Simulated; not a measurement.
# SrVO3 (Pm-3m): equation of state

Program: an electronic-structure code. Level of theory: DFT PBE+U (U_eff = 3.2 eV on V 3d), scalar-relativistic, plane waves, PAW. These are calculated values, not measurements.

These runs use a low cutoff (300 eV) and a coarse mesh on purpose, to show what cheap settings give: their numbers aren't properties of the material.

### Step 1. Starting point

The structure is cubic, space group Pm-3m (No. 221). The conventional cell has a = 3.875 Å, b = 3.875 Å, c = 3.875 Å, α = 90.00°, β = 90.00°, γ = 90.00°. Around Sr (site symmetry m-3m) lie 12 O at 2.74 Å. V (site symmetry m-3m) has 6 O at 1.94 Å as nearest neighbours. O (site symmetry 4/mmm) is surrounded by 2 V at 1.94 Å and 4 Sr at 2.74 Å.

As a file:

```
Sr V O
1.0
     3.87492    0.00000    0.00000
     0.00000    3.87492    0.00000
     0.00000    0.00000    3.87492
Sr V O
1 1 3
Direct
  0.50000 0.50000 0.50000
  0.00000 0.00000 0.00000
  0.50000 0.00000 0.00000
  0.00000 0.50000 0.00000
  0.00000 0.00000 0.50000
```

This cell comes from an earlier session at PBE+U (U_eff = 3.2 eV on V 3d): 11.636 Å³/atom at 0.00 GPa, on a 4×4×4 mesh.

Volume factors to run: 0.980, 1.020, 0.960, 1.040.

### Step 2. At 0.980 of the relaxed volume

File input.yaml:

```yaml
crystal:
  lattice:
    - [3.8489139931, 0.0, 0.0]
    - [0.0, 3.8489139931, 0.0]
    - [0.0, 0.0, 3.8489139931]
  atoms:
    - { symbol: Sr, position: [0.5, 0.5, 0.5] }
    - { symbol: V, position: [0.0, 0.0, 0.0], spin: 0.94 }
    - { symbol: O, position: [0.5, 0.0, 0.0] }
    - { symbol: O, position: [0.0, 0.5, 0.0] }
    - { symbol: O, position: [0.0, 0.0, 0.5] }
basis:
  ecutwfc: 300
  ecutrho_ratio: 4
kpoints:
  mp_grid: { grid: [4, 4, 4] }
hamiltonian:
  xc: pbe
  hubbard:
    sites:
      - { species: V, l: d, u_eff: 3.25, starting_ns: start.occupation_matrices }
    ns_hold: { iters: 6 }
scf:
  occupations: { method: gaussian, width: 0.05 }
  lower_state_search: "off"
output:
  forces: true
  stress: true
  eigenvalues: true
  populations: true
  hubbard: { sites: [{ species: V, l: d }] }
magnetization:
  spin_polarized: true
```

The open shells start from the occupation matrices of the run at the neighbouring geometry (file start.occupation_matrices).

Run with:

```sh
$ dft run input.yaml --threads 2 --pin off --max-ram 5120MiB --backend cpu --events-out ev --progress --plain --runs-dir out
```

What time and memory should one allow on 2 threads of Intel Xeon Platinum 8259CL at 2.50GHz (Skylake/Cascade Lake), shared host?

About 7 s, with a peak of 0.39 GiB.
